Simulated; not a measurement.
# NaBi2BP2: one candidate of a structure search, part 2 of 2

Where does this trial cell of NaBi2BP2 go when cell and atoms are let free?

DFT PBE, scalar-relativistic, plane waves, PAW. Earlier steps stand in the parts before.

## Step 4: Final relaxation

The end of the coarse run is made exact in the group found at a tolerance of 0.06 Å and reduced to its primitive cell.

Contents of input.yaml:

```yaml
crystal:
  lattice:
    - [4.8209342691, 0.0, 0.0]
    - [0.0, 4.8209342691, 0.0]
    - [0.0, 0.0, 6.4445439395]
  atoms:
    - { symbol: Na, position: [0.0, 0.0, 0.5] }
    - { symbol: B, position: [0.0, 0.0, 0.0] }
    - { symbol: Bi, position: [0.5, 0.5, 0.5] }
    - { symbol: Bi, position: [0.5, 0.5, 0.0] }
    - { symbol: P, position: [0.5, 0.0, 0.7858559171] }
    - { symbol: P, position: [0.0, 0.5, 0.2141440829] }
basis:
  ecutwfc: 420
kpoints:
  mp_grid: { grid: [8, 8, 6] }
hamiltonian:
  xc: pbe
scf:
  occupations: { method: gaussian, width: 0.1 }
output:
  forces: true
  stress: true
  eigenvalues: true
  write_density: true
  write_potential: true
  elf: true
  volumetric_format: npy
relax:
  adjacent_minimum: "off"
  f_tol: 0.01
  max_steps: 80
  cell: { stress_tol: 0.05 }
```

The run is started by

```console
dft run input.yaml --threads 1 --pin off --max-ram 2560MiB --backend cpu --events-out ev --progress --plain --runs-dir out
```

What it wrote:

```text
Warning: RAYON_NUM_THREADS=1 ignored (pool sized by the plan → 1); use --threads N
Engine: dft, x86_64-unknown-linux-gnu
Pseudopotentials: kind: paw
Pseudopotential: Na, paw, valence charge 9, recommended cutoff 420 eV (normal), Na.paw
Pseudopotential: B, paw, valence charge 3, recommended cutoff 420 eV (normal), B.paw
Pseudopotential: Bi, paw, valence charge 15, recommended cutoff 420 eV (normal), Bi.paw
Pseudopotential: P, paw, valence charge 5, recommended cutoff 420 eV (normal), P.paw
Functional definition: PBE
  parameter kappa = 0.804
  parameter beta = 0.06672455060314922
  exchange = pbe_x(kappa = kappa, mu = beta*pi^2/3)
  correlation = pbe_c(beta = beta)
Crystal: 6 atoms, lattice volume = 149.780 Å³
Basis set: ecut = 420 eV, 2905 PW (Γ), exchange–correlation on 72×72×90 points (8 copies of the dense FFT grid, shifted against one another)
Bands: 32, of which v1, the nominal top of the filled ones, is band 26 counted from 1 (25 counted from 0)
Symmetry: 8 space group operations
Space group: P-4m2 (ITA 115), of the structure as read, at distance tolerance 5.3e-5 Å
k-points: 60 of 384 (time reversal used)
Non-local potential: Na, projectors of the file, l = 0: 3, l = 1: 2, l = 2: 1
Non-local potential: B, projectors of the file, l = 0: 2, l = 1: 2, l = 2: 1
Non-local potential: Bi, projectors of the file, l = 0: 2, l = 1: 2, l = 2: 2, l = 3: 2
Non-local potential: P, projectors of the file, l = 0: 2, l = 1: 2, l = 2: 2
PAW form: soft (Blöchl's): semilocal exchange-correlation on the pseudo side does not see the compensation charge
PAW one-centre angular grid: Na, 110 points (default); XC on 64 Gauss nodes
PAW one-centre angular grid: B, 110 points (default); XC on 64 Gauss nodes
PAW one-centre angular grid: Bi, 590 points (default); XC on 64 Gauss nodes
PAW one-centre angular grid: P, 110 points (default); XC on 64 Gauss nodes
Initial density: superposition of atomic densities (neutral atoms: chi_scale 0, normalization atom), corrected by the library's trained network
Initial wavefunctions: pseudopotential atomic-orbital guess
Functional: x = pbe(κ = 0.804, μ = 0.2195149727645171), c = pbe(β = 0.06672455060314922)
SCF iter   1: F=—  HF=-27942.170708 eV  |F-HF|=—  |Δ(HF+E_count)|=         —  Δρ=2.48e-3  dr2=1.12e-2  ethr=1.77e-3  ⟨swp⟩=7.7  Hψ=9032  notcnv=0
preconditioner: auto → LDOS  [metal: Δε(μ)=0.022 eV  Ē_g=7.208 eV  σ=0.100 eV  W_gap=0.13  n_scr=28 (ndim 8)  ℏωp=14.9 eV  f_vac=0.021  D(μ)=3.12/eV (n_scr^D=18)  β→1.0]
SCF iter   2: F=—  HF=-27942.167440 eV  |F-HF|=—  |Δ(HF+E_count)|=   3.27e-3  Δρ=8.30e-4  dr2=1.07e-3  ethr=2.16e-5  ⟨swp⟩=2.5  Hψ=3962  notcnv=0  defer=1
SCF iter   3: F=—  HF=-27942.167414 eV  |F-HF|=—  |Δ(HF+E_count)|=   2.59e-5  Δρ=4.84e-4  dr2=3.08e-4  ethr=2.06e-6  ⟨swp⟩=2.0  Hψ=3451  notcnv=0  defer=1
SCF iter   4: F=—  HF=-27942.167286 eV  |F-HF|=—  |Δ(HF+E_count)|=   1.28e-4  Δρ=6.47e-5  dr2=6.76e-6  ethr=5.93e-7  ⟨swp⟩=2.0  Hψ=3446  notcnv=0  defer=1
SCF iter   5: F=—  HF=-27942.167272 eV  |F-HF|=—  |Δ(HF+E_count)|=   1.42e-5  Δρ=2.11e-5  dr2=1.36e-6  ethr=1.30e-8  ⟨swp⟩=3.0  Hψ=3680  notcnv=0  defer=1
SCF iter   6: F=-27942.167272 eV  HF=-27942.167272 eV  |F-HF|=1.50e-8  |Δ(HF+E_count)|=   1.27e-7  Δρ=5.32e-6  dr2=5.79e-8  ethr=1.92e-10  ⟨swp⟩=15.2  Hψ=18819  notcnv=0
SCF 1 converged in 6 iterations: F = -27942.167272 eV  dr2 = 5.79e-8
relax step   1: F+E_penalty+E_count = -27942.16727188 eV  Δ(F+E_penalty+E_count) = +0.000e0 eV  max|allowed force component| = 1.652e-1 eV/Å  Δτ_max = 0.0000 Å  P = +0.133 GPa  Ω = 149.780 Å³  (6 SCF iters, dr2 threshold 1.00e-7 eV, accepted)
Crystal: 6 atoms, lattice volume = 150.079 Å³
Basis set: ecut = 420 eV, 2937 PW (Γ), exchange–correlation on 72×72×90 points (8 copies of the dense FFT grid, shifted against one another)
Initial density: handed on by an earlier stage of this run
Initial wavefunctions: those handed on with the density
iter 1 solved again at ethr=1.29e-5 eV; its pass at ethr=3.10e-3 eV (dr2=6.72e-3 eV) is discarded
SCF iter   1: F=—  HF=-27942.188797 eV  |F-HF|=—  |Δ(HF+E_count)|=         —  Δρ=1.52e-3  dr2=6.75e-3  ethr=1.29e-5  ⟨swp⟩=2.0  Hψ=11840  notcnv=0
preconditioner: auto → LDOS  [metal: Δε(μ)=0.034 eV  Ē_g=7.215 eV  σ=0.100 eV  W_gap=0.19  n_scr=28 (ndim 8)  ℏωp=14.8 eV  f_vac=0.023  D(μ)=3.52/eV (n_scr^D=20)  β→1.0]
SCF iter   2: F=—  HF=-27942.187617 eV  |F-HF|=—  |Δ(HF+E_count)|=   1.18e-3  Δρ=3.62e-4  dr2=4.61e-4  ethr=1.29e-5  ⟨swp⟩=2.0  Hψ=2387  notcnv=0
SCF iter   3: F=—  HF=-27942.187583 eV  |F-HF|=—  |Δ(HF+E_count)|=   3.34e-5  Δρ=1.47e-4  dr2=7.27e-5  ethr=8.86e-7  ⟨swp⟩=2.3  Hψ=3302  notcnv=0
SCF iter   4: F=—  HF=-27942.187571 eV  |F-HF|=—  |Δ(HF+E_count)|=   1.18e-5  Δρ=6.75e-5  dr2=5.04e-6  ethr=1.40e-7  ⟨swp⟩=2.0  Hψ=3515  notcnv=0
SCF iter   5: F=-27942.187569 eV  HF=-27942.187569 eV  |F-HF|=8.90e-8  |Δ(HF+E_count)|=   2.27e-6  Δρ=9.51e-6  dr2=2.04e-7  ethr=1.15e-9  ⟨swp⟩=15.2  Hψ=18891  notcnv=0
SCF 2 converged in 5 iterations: F = -27942.187569 eV  dr2 = 2.04e-7
  Residual-converged pass: ⟨swp⟩=1.1  Hψ=2167  notcnv=0  max |occ|·‖R‖ = 7.1e-9 eV (tolerance 1.0e-8 eV)  dr2=2.04e-7  dr2_onsite=1.55e-8  max |Δocc| = 2.8e-10
relax step   2: F+E_penalty+E_count = -27942.18756911 eV  Δ(F+E_penalty+E_count) = -2.030e-2 eV  max|allowed force component| = 9.745e-2 eV/Å  Δτ_max = 0.0439 Å  P = -0.093 GPa  Ω = 150.079 Å³  energy of the carried Pulay correction = -5.345e-5 eV  (5 SCF iters, dr2 threshold 6.00e-7 eV, accepted)
Crystal: 6 atoms, lattice volume = 147.442 Å³
Basis set: ecut = 420 eV, 2893 PW (Γ), exchange–correlation on 72×72×90 points (8 copies of the dense FFT grid, shifted against one another)
iter 1 solved again at ethr=3.17e-5 eV; its pass at ethr=3.10e-3 eV (dr2=1.65e-2 eV) is discarded
SCF iter   1: F=—  HF=-27942.192894 eV  |F-HF|=—  |Δ(HF+E_count)|=         —  Δρ=2.57e-3  dr2=1.65e-2  ethr=3.17e-5  ⟨swp⟩=1.9  Hψ=11772  notcnv=0
preconditioner: auto → LDOS  [metal: Δε(μ)=0.012 eV  Ē_g=7.333 eV  σ=0.100 eV  W_gap=0.07  n_scr=28 (ndim 8)  ℏωp=15.0 eV  f_vac=0.017  D(μ)=3.90/eV (n_scr^D=28)  β→1.0]
SCF iter   2: F=—  HF=-27942.190554 eV  |F-HF|=—  |Δ(HF+E_count)|=   2.34e-3  Δρ=6.98e-4  dr2=1.60e-3  ethr=3.17e-5  ⟨swp⟩=2.0  Hψ=2298  notcnv=0
SCF iter   3: F=—  HF=-27942.190423 eV  |F-HF|=—  |Δ(HF+E_count)|=   1.31e-4  Δρ=3.38e-4  dr2=4.45e-4  ethr=3.08e-6  ⟨swp⟩=2.0  Hψ=3446  notcnv=0
SCF iter   4: F=—  HF=-27942.190360 eV  |F-HF|=—  |Δ(HF+E_count)|=   6.27e-5  Δρ=1.43e-4  dr2=3.17e-5  ethr=8.56e-7  ⟨swp⟩=2.0  Hψ=3523  notcnv=0
SCF iter   5: F=—  HF=-27942.190349 eV  |F-HF|=—  |Δ(HF+E_count)|=   1.14e-5  Δρ=2.22e-5  dr2=1.16e-6  ethr=6.10e-8  ⟨swp⟩=2.2  Hψ=3542  notcnv=0
SCF iter   6: F=-27942.190349 eV  HF=-27942.190349 eV  |F-HF|=8.10e-9  |Δ(HF+E_count)|=   2.46e-7  Δρ=6.90e-6  dr2=7.83e-8  ethr=1.14e-9  ⟨swp⟩=14.3  Hψ=16562  notcnv=0
SCF 3 converged in 6 iterations: F = -27942.190349 eV  dr2 = 7.83e-8
relax step   3: F+E_penalty+E_count = -27942.19034889 eV  Δ(F+E_penalty+E_count) = -2.780e-3 eV  max|allowed force component| = 5.920e-2 eV/Å  Δτ_max = 0.0821 Å  P = +0.679 GPa  Ω = 147.442 Å³  energy of the carried Pulay correction = +4.224e-4 eV  (6 SCF iters, dr2 threshold 5.94e-7 eV, accepted)
Crystal: 6 atoms, lattice volume = 149.844 Å³
Basis set: ecut = 420 eV, 2933 PW (Γ), exchange–correlation on 72×72×90 points (8 copies of the dense FFT grid, shifted against one another)
iter 1 solved again at ethr=4.22e-6 eV; its pass at ethr=3.10e-3 eV (dr2=2.19e-3 eV) is discarded
SCF iter   1: F=—  HF=-27942.196151 eV  |F-HF|=—  |Δ(HF+E_count)|=         —  Δρ=8.38e-4  dr2=2.24e-3  ethr=4.22e-6  ⟨swp⟩=2.3  Hψ=12174  notcnv=0
preconditioner: auto → LDOS  [metal: Δε(μ)=0.004 eV  Ē_g=7.262 eV  σ=0.100 eV  W_gap=0.02  n_scr=28 (ndim 8)  ℏωp=14.9 eV  f_vac=0.018  D(μ)=3.92/eV (n_scr^D=28)  β→1.0]
SCF iter   2: F=—  HF=-27942.195777 eV  |F-HF|=—  |Δ(HF+E_count)|=   3.74e-4  Δρ=2.95e-4  dr2=1.72e-4  ethr=4.22e-6  ⟨swp⟩=2.0  Hψ=3493  notcnv=0
SCF iter   3: F=—  HF=-27942.195734 eV  |F-HF|=—  |Δ(HF+E_count)|=   4.26e-5  Δρ=1.79e-4  dr2=8.55e-5  ethr=3.31e-7  ⟨swp⟩=2.0  Hψ=3545  notcnv=0
SCF iter   4: F=—  HF=-27942.195713 eV  |F-HF|=—  |Δ(HF+E_count)|=   2.07e-5  Δρ=3.13e-5  dr2=4.22e-6  ethr=1.64e-7  ⟨swp⟩=2.0  Hψ=3524  notcnv=0
SCF iter   5: F=-27942.195713 eV  HF=-27942.195713 eV  |F-HF|=1.20e-7  |Δ(HF+E_count)|=   5.73e-7  Δρ=7.41e-6  dr2=1.74e-7  ethr=1.15e-9  ⟨swp⟩=15.2  Hψ=17283  notcnv=0
SCF 4 converged in 5 iterations: F = -27942.195713 eV  dr2 = 1.74e-7
  Residual-converged pass: ⟨swp⟩=1.0  Hψ=2160  notcnv=0  max |occ|·‖R‖ = 7.1e-9 eV (tolerance 1.0e-8 eV)  dr2=1.74e-7  dr2_onsite=8.12e-9  max |Δocc| = 6.6e-10
relax step   4: F+E_penalty+E_count = -27942.19571274 eV  Δ(F+E_penalty+E_count) = -5.364e-3 eV  max|allowed force component| = 1.130e-3 eV/Å  Δτ_max = 0.0201 Å  P = -0.063 GPa  Ω = 149.844 Å³  energy of the carried Pulay correction = -1.137e-5 eV  (5 SCF iters, dr2 threshold 6.00e-7 eV, accepted)
Crystal: 6 atoms, lattice volume = 149.615 Å³
iter 1 solved again at ethr=2.88e-8 eV; its pass at ethr=3.10e-3 eV (dr2=1.50e-5 eV) is discarded
SCF iter   1: F=—  HF=-27942.195823 eV  |F-HF|=—  |Δ(HF+E_count)|=         —  Δρ=6.04e-5  dr2=1.60e-5  ethr=2.88e-8  ⟨swp⟩=3.0  Hψ=10410  notcnv=0
preconditioner: auto → LDOS  [metal: Δε(μ)=0.007 eV  Ē_g=7.267 eV  σ=0.100 eV  W_gap=0.04  n_scr=28 (ndim 8)  ℏωp=14.9 eV  f_vac=0.018  D(μ)=3.94/eV (n_scr^D=28)  β→1.0]
SCF iter   2: F=—  HF=-27942.195806 eV  |F-HF|=—  |Δ(HF+E_count)|=   1.66e-5  Δρ=2.18e-5  dr2=1.20e-6  ethr=2.88e-8  ⟨swp⟩=2.0  Hψ=3424  notcnv=0
SCF iter   3: F=—  HF=-27942.195806 eV  |F-HF|=—  |Δ(HF+E_count)|=   1.03e-8  Δρ=1.56e-5  dr2=2.36e-7  ethr=2.30e-9  ⟨swp⟩=2.0  Hψ=3482  notcnv=0
SCF iter   4: F=—  HF=-27942.195806 eV  |F-HF|=—  |Δ(HF+E_count)|=   1.28e-7  Δρ=2.59e-6  dr2=2.06e-8  ethr=4.54e-10  ⟨swp⟩=2.0  Hψ=3467  notcnv=0
SCF iter   5: F=-27942.195806 eV  HF=-27942.195806 eV  |F-HF|=3.71e-10  |Δ(HF+E_count)|=   1.44e-9  Δρ=4.85e-7  dr2=8.09e-10  ethr=3.76e-11  ⟨swp⟩=10.5  Hψ=13162  notcnv=0
SCF 5 converged in 5 iterations: F = -27942.195806 eV  dr2 = 8.09e-10
relax step   5: F+E_penalty+E_count = -27942.19580604 eV  Δ(F+E_penalty+E_count) = -9.330e-5 eV  max|allowed force component| = 1.549e-3 eV/Å  Δτ_max = 0.0013 Å  P = +0.005 GPa  Ω = 149.615 Å³  energy of the carried Pulay correction = +2.963e-5 eV  (5 SCF iters, dr2 threshold 1.95e-8 eV, accepted)
Basis set: ecut = 420 eV, 2933 PW (Γ), exchange–correlation on 64×64×90 points (8 copies of the dense FFT grid, shifted against one another)
Initial wavefunctions: pseudopotential atomic-orbital guess (no wavefunctions were taken with the density)
iter 1 solved again at ethr=6.94e-7 eV; its pass at ethr=3.10e-3 eV (dr2=3.61e-4 eV) is discarded
SCF iter   1: F=—  HF=-27942.195261 eV  |F-HF|=—  |Δ(HF+E_count)|=         —  Δρ=1.33e-4  dr2=6.47e-7  ethr=6.94e-7  ⟨swp⟩=4.0  Hψ=13906  notcnv=0
eigensolver tolerance schedule: the retry pair's looser diagonalisation over-reported the residual by 557.02 of it (diagonalisation noise at 0.14 of the residual, at the tolerance the schedule requests for it); recorded, not acted on — ethr = c·dr2/N_el stays at c = 1.0e-1
preconditioner: auto → LDOS  [metal: Δε(μ)=0.004 eV  Ē_g=7.266 eV  σ=0.100 eV  W_gap=0.02  n_scr=28 (ndim 8)  ℏωp=14.9 eV  f_vac=0.017  D(μ)=3.93/eV (n_scr^D=28)  β→1.0]
SCF iter   2: F=—  HF=-27942.195829 eV  |F-HF|=—  |Δ(HF+E_count)|=   5.68e-4  Δρ=4.08e-6  dr2=1.92e-8  ethr=1.24e-9  ⟨swp⟩=3.6  Hψ=4643  notcnv=0
SCF iter   3: F=—  HF=-27942.195829 eV  |F-HF|=—  |Δ(HF+E_count)|=   1.20e-8  Δρ=1.86e-6  dr2=5.31e-9  ethr=3.69e-11  ⟨swp⟩=2.4  Hψ=3540  notcnv=0
SCF iter   4: F=—  HF=-27942.195829 eV  |F-HF|=—  |Δ(HF+E_count)|=   1.53e-9  Δρ=3.21e-7  dr2=3.35e-10  ethr=1.02e-11  ⟨swp⟩=2.0  Hψ=3278  notcnv=0
SCF iter   5: F=-27942.195829 eV  HF=-27942.195829 eV  |F-HF|=7.28e-12  |Δ(HF+E_count)|=  2.66e-10  Δρ=1.49e-7  dr2=4.83e-11  ethr=1.00e-12  ⟨swp⟩=10.7  Hψ=12246  notcnv=0
SCF 6 converged in 5 iterations: F = -27942.195829 eV  dr2 = 4.83e-11
relax step   6: F+E_penalty+E_count = -27942.19582921 eV  Δ(F+E_penalty+E_count) = -2.317e-5 eV  max|allowed force component| = 1.543e-3 eV/Å  Δτ_max = 0.0000 Å  P = +0.006 GPa  Ω = 149.615 Å³  stress off target by 7.07e-3 GPa  SCF on the basis re-selected at this cell (its energy is not comparable with the rows above)  (5 SCF iters)
basis re-selected at this cell: Δ(F+E_penalty+E_count) = -2.317e-5 eV, ΔP = +0.001 GPa vs the last step (what re-selecting the basis moved, of the pressure what is left beyond the Pulay correction that the steps carried, after the strain that the cell walked since its last selection, with what the two solves' SCF thresholds leave and, on support functions, any second-order correction that the steps lacked; it is no measure of the basis error at this ecutwfc). The dense FFT grid was sized anew with the basis: this SCF ran on 32×32×45 points, the steps before it on 36×36×45, so part of this shift can come from that change (see relax.cell in the input reference). This SCF's stress stands 7.07e-3 GPa from its target on what of the cell is left free (relax.cell.stress_tol is 5.00e-2 GPa) and its largest allowed force component is 1.54e-3 eV/Å (relax.f_tol is 1.00e-2 eV/Å): within both
SCF converged after 5 iterations
Free energy (F): -27942.195829 eV
Harris-Foulkes:  -27942.195829 eV  (|F-HF|=7.28e-12)
Internal energy: -27942.176174 eV  (E = F + TS)
E sigma→0 (E₀):  -27942.186002 eV
Entropy (-TS):   -0.019655 eV (-3.276 meV/atom)
Fermi energy:    7.450392 eV
--- Per-component energies (eV) ---
  E_band       = -457.564241
  E_kinetic    = 895.612605
  E_local      = -4923.356770  (includes V_loc(G=0)·N_el)
  E_nonlocal   = 1318.920265
  E_hartree    = 1685.288330
  E_xc         = -490.255042
  E_vxc        = -489.902832  (∫ρ·V_xc dr)
  E_paw        = -22806.407050  (= ΣΔE_a)
  E_vpaw       = -629.413441  (= ΣTr[D̂ρ^β])
  E_aug_tail   = -0.000892  (compensation charges beyond the density's cutoff)
  E_ewald      = -3621.977620
  E_smearing   = -0.019655  (= −TS)
  E_closure    = 0.000000  (closes the sum)
  Σ components = -27942.195829   (vs F -27942.195829, Δ=0.00e0)
--- Forces (eV/Å), atoms counted from 1 ---
  atom   1  Na     0.00000000     0.00000000    -0.00000000
  atom   2  B      0.00000000    -0.00000000    -0.00000000
  atom   3  Bi     0.00000000     0.00000000    -0.00000000
  atom   4  Bi    -0.00000000     0.00000000     0.00000000
  atom   5  P      0.00000000     0.00000000     0.00154329
  atom   6  P     -0.00000000    -0.00000000    -0.00154329
  max |Σ_I F_I| component: 3.33e-16 eV/Å
--- Stress (GPa, compression-positive) ---
        0.007071      -0.000000      -0.000000
       -0.000000       0.007071      -0.000000
       -0.000000      -0.000000       0.002731
  P = ⅓ Tr σ = 0.0056 GPa (0.056 kbar)
--- Band table (eV; the first three rows and the last of 60) ---
  k-point 0: bands = ["-45.0166", "-16.9442", "-16.9442", "-16.9257", "-15.8025", "-15.7629", "-15.7601", "-15.7601", "-15.7062", "-15.4093", "-15.4093", "-15.4006", "-15.3753", "-15.3689", "-6.1376", "-3.0104", "-2.8947", "-0.2047", "2.6469", "2.6469", "2.9231", "4.2998", "5.3300", "5.3300", "6.0699", "6.9893", "6.9893", "7.3628", "7.5126", "10.2162", "10.2162", "10.9030"]
  k-point 1: bands = ["-45.0166", "-16.9442", "-16.9442", "-16.9257", "-15.7909", "-15.7628", "-15.7586", "-15.7586", "-15.7062", "-15.4123", "-15.4109", "-15.4109", "-15.3753", "-15.3689", "-6.0754", "-3.6772", "-2.2281", "-0.2213", "2.6925", "2.6925", "2.7606", "4.6189", "5.1378", "5.1378", "6.0226", "7.1712", "7.1713", "7.1713", "7.7966", "10.1598", "10.1598", "10.4970"]
  k-point 2: bands = ["-45.0166", "-16.9442", "-16.9442", "-16.9257", "-15.7655", "-15.7626", "-15.7556", "-15.7556", "-15.7061", "-15.4383", "-15.4143", "-15.4143", "-15.3753", "-15.3690", "-5.9204", "-4.2641", "-1.6539", "-0.2694", "2.5099", "2.7957", "2.7957", "4.8084", "4.8084", "5.3458", "5.9120", "7.0465", "7.4750", "7.4750", "7.9477", "9.2973", "10.0236", "10.0236"]
  k-point 59: bands = ["-45.0166", "-16.9459", "-16.9459", "-16.9253", "-15.7585", "-15.7585", "-15.7461", "-15.7450", "-15.7102", "-15.4505", "-15.4182", "-15.4182", "-15.3777", "-15.3602", "-4.2694", "-3.4767", "-3.0616", "-3.0616", "0.8500", "3.0649", "3.0649", "4.2705", "4.3443", "5.8783", "7.6872", "7.6872", "8.3758", "9.1718", "9.1718", "9.9279", "10.0540", "10.0540"]
--- Relaxed structure (5 steps of the walk, 5 accepted, 1 SCFs on fresh bases) ---
  F+E_penalty+E_count = -27942.19582921 eV   max|allowed force component| = 1.543e-3 eV/Å   (the final SCF, on the basis selected at the relaxed cell)
  cell:  # Å, volume = 149.6151 Å³
    - [4.772529057462064, -3.4966338293615613e-34, 4.4407249632891833e-32]
    - [-3.4966338293615613e-34, 4.772529057462064, 0.0]
    - [5.936286526987707e-32, 0.0, 6.568681250091069]
  atoms:
    - { symbol: Na, position: [-1.3582765176632555e-33, -6.588873714519077e-83, 0.49999999999999994] }
    - { symbol: B, position: [4.322515270916596e-32, -5.271098971615262e-82, -3.3735033418337674e-80] }
    - { symbol: Bi, position: [0.5, 0.5, 0.49999999999999994] }
    - { symbol: Bi, position: [0.5, 0.5, -6.842277657836021e-49] }
    - { symbol: P, position: [0.5, -7.309559066393465e-67, 0.8020904260511962] }
    - { symbol: P, position: [4.8738157398505057e-33, 0.5, 0.19790957394880387] }
```

Run time: 4.5 min. Hardware: 1 thread of Intel Xeon at 2.70GHz, shared host; peak memory 0.56 GiB.

The steps of the relaxation:

```
step  energy from step 1 (eV/cell)  largest force component (eV/Å)  pressure (GPa)  volume (Å³)
   1                        0.0000                          0.1652            0.13       149.78
   2                       -0.0203                          0.0975           -0.09       150.08
   3                       -0.0231                          0.0592            0.68       147.44
   4                       -0.0284                          0.0011           -0.06       149.84
   5                       -0.0285                          0.0015            0.00       149.62
   6                       -0.0286                          0.0015            0.01       149.62
```

Step 1 is the start. Step 6 repeats the geometry before it on a plane-wave basis chosen anew for that cell, so its energy need not be comparable with the rows above.

|  | before | after | change |
| --- | --- | --- | --- |
| a (Å) | 4.821 | 4.773 | -1.0 % |
| b (Å) | 4.821 | 4.773 | -1.0 % |
| c (Å) | 6.445 | 6.569 | +1.9 % |
| volume (Å³/atom) | 24.96 | 24.94 | -0.1 % |
| shortest distance (Å) | 2.778 | 2.717 | -2.2 % |
| space group (0.01 Å) | P-4m2 | P-4m2 | same |

Forces and stress were held to the start's 8 operations: a distortion of lower symmetry was not tested.

Density in a lattice plane of the grid's cell (edges 4.77 and 6.57 Å, at 0.000 of the third edge), which holds Na and B and P.

Values in e/Å³, 12 rows by 8 columns:
```
 0.50  0.39  0.24  0.46  0.61  0.46  0.24  0.39
 0.18  0.16  0.28  0.68  0.14  0.68  0.28  0.16
 0.06  0.07  0.22  0.68  0.32  0.68  0.22  0.07
 0.05  0.05  0.12  0.35  0.55  0.35  0.12  0.05
 3.90  0.34  0.06  0.11  0.14  0.11  0.06  0.34
19.81  2.05  0.04  0.04  0.05  0.04  0.04  2.05
 3.90  0.34  0.03  0.02  0.03  0.02  0.03  0.34
 0.05  0.03  0.02  0.02  0.02  0.02  0.02  0.03
 0.06  0.04  0.02  0.01  0.01  0.01  0.02  0.04
 0.18  0.11  0.04  0.02  0.02  0.02  0.04  0.11
 0.50  0.33  0.09  0.05  0.04  0.05  0.09  0.33
 0.28  0.51  0.17  0.14  0.18  0.14  0.17  0.51
```
Columns run along the first of these edges and rows up along the second, over one cell in 8 and 12 even steps from the bottom left corner. Atoms in the plane (fractional): Na at (1.00, 0.50), B at (0.00, 1.00), P at (0.50, 0.80).

ELF in the same plane.

Values, 12 rows by 8 columns:
```
0.67 0.87 0.56 0.78 0.75 0.78 0.56 0.87
0.72 0.55 0.70 0.74 0.03 0.74 0.70 0.55
0.17 0.24 0.73 0.82 0.13 0.82 0.73 0.24
0.01 0.02 0.52 0.84 0.86 0.84 0.52 0.02
0.60 0.32 0.06 0.42 0.51 0.42 0.06 0.32
0.18 0.63 0.02 0.11 0.13 0.11 0.02 0.63
0.60 0.37 0.01 0.06 0.06 0.06 0.01 0.37
0.01 0.01 0.02 0.04 0.05 0.04 0.02 0.01
0.17 0.12 0.04 0.02 0.02 0.02 0.04 0.12
0.72 0.54 0.12 0.03 0.03 0.03 0.12 0.54
0.67 0.79 0.33 0.09 0.12 0.09 0.33 0.79
0.03 0.77 0.48 0.39 0.53 0.39 0.48 0.77
```
Columns run along the first of these edges and rows up along the second, over one cell in 8 and 12 even steps from the bottom left corner. Atoms in the plane (fractional): Na at (1.00, 0.50), B at (0.00, 1.00), P at (0.50, 0.80).

Both are smooth fields of the valence electrons: close to the nuclei they are not physical.

The highest ELF values outside the cores: 0.88 in the shell around B, 0.7 Å from B; 0.87 in the shell around P, 0.9 Å from P; 0.86 beside P, off the lines to its neighbours, 0.8 Å from P.

## Step 5: Outcome

What follows sums up all 2 parts. Changes of volume or cell count from the first structure of part 1.

| quantity | value |
| --- | --- |
| symmetry at the end (tolerance 0.05 Å) | space group P-4m2 (No. 115) |
| conventional cell | a = 4.773 Å, b = 4.773 Å, c = 6.569 Å, α = 90.00°, β = 90.00°, γ = 90.00° |
| volume | 24.94 Å³/atom |
| energy over the elements, black P | +0.77 eV/atom |
| gap on the mesh | none (metal) |

In words: The space group P-4m2 (No. 115) is kept, and the volume per atom grows by 40.1 % from the first guess. The formation energy is positive, so the separate elements lie lower. No finished test with a distortion of lower symmetry is shown, so the end may be a saddle point. Spin-orbit coupling is left out for Bi.
